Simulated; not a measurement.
Task: a single point from an input written key by key of C2H5BBrP, SMILES C#C[B@@H-]([PH3+])Br, with the DFT code, driven from Python. Give the script and its output. Level of theory: r2SCAN, def2-SVP basis, multiplicity 1.

The script reads `input.yaml`:
```yaml
crystal:
  periodic: [false, false, false]
  atoms:
    - { symbol: C, position_ang: [2.03, 1.257, -0.5413] }
    - { symbol: C, position_ang: [1.2408, 0.4992, -0.0353] }
    - { symbol: B, position_ang: [0.2298, -0.471, 0.6132] }
    - { symbol: P, position_ang: [-1.4855, -0.1941, -0.1398] }
    - { symbol: Br, position_ang: [0.8096, -2.3656, 0.2791] }
    - { symbol: H, position_ang: [2.7227, 1.9222, -0.9856] }
    - { symbol: H, position_ang: [0.1844, -0.2709, 1.7864] }
    - { symbol: H, position_ang: [-1.4343, -0.4311, -1.5265] }
    - { symbol: H, position_ang: [-2.4053, -1.0787, 0.4543] }
    - { symbol: H, position_ang: [-1.8922, 1.1329, 0.0955] }
basis:
  gaussian: { orbitals: def2-SVP, nuclear_model: gaussian }
hamiltonian:
  xc: r2scan
output:
  forces: true
```

`run_deck.py`:
```python
"""C2H5BBrP through the session interface."""

import dft as az
import numpy as np

session = az.Session.from_deck("input.yaml")
data = session.plan(threads=1).execute().report

for key in ("converged", "free_energy_ev", "reference_energy_ev", "n_frozen", "n_occupied", "n_virtual"):
    print(f"{key:22s} {data[key]}")
symbols = ["C", "C", "B", "P", "Br", "H", "H", "H", "H", "H"]

forces = np.array(data["forces_ev_ang"])
print("largest force", round(float(np.linalg.norm(forces, axis=1).max()), 4), "eV/A, rms", round(float(np.sqrt((forces ** 2).mean())), 4))
charges = data["charge_distribution"]
print("dipole moment", round(4.803205 * float(np.linalg.norm(charges["dipole_moment_e_ang"])), 3), "D")
print("Mulliken:", [(s, round(q, 3)) for s, q in zip(symbols, charges["mulliken_charges_e"])])
```

```console
$ python run_deck.py
converged              True
free_energy_ev         -82149.03668571281
reference_energy_ev    -82149.03668571281
n_frozen               0
n_occupied             [36, 36]
n_virtual              [81, 81]
largest force 1.4798 eV/A, rms 0.5307
dipole moment 6.125 D
Mulliken: [('C', -0.23), ('C', 0.105), ('B', -0.108), ('P', 0.249), ('Br', -0.246), ('H', 0.018), ('H', -0.012), ('H', 0.079), ('H', 0.075), ('H', 0.069)]
```

The settings weren't tested for convergence. The geometry is a force-field or estimated start, not a minimum of this method, and the basis set is short of its limit. The whole script took 16 s on 1 thread of Arm Neoverse N1, with other jobs on the host, peak memory 0.23 GiB.

(Lines on the test bed's own set-up are left out of the output.)
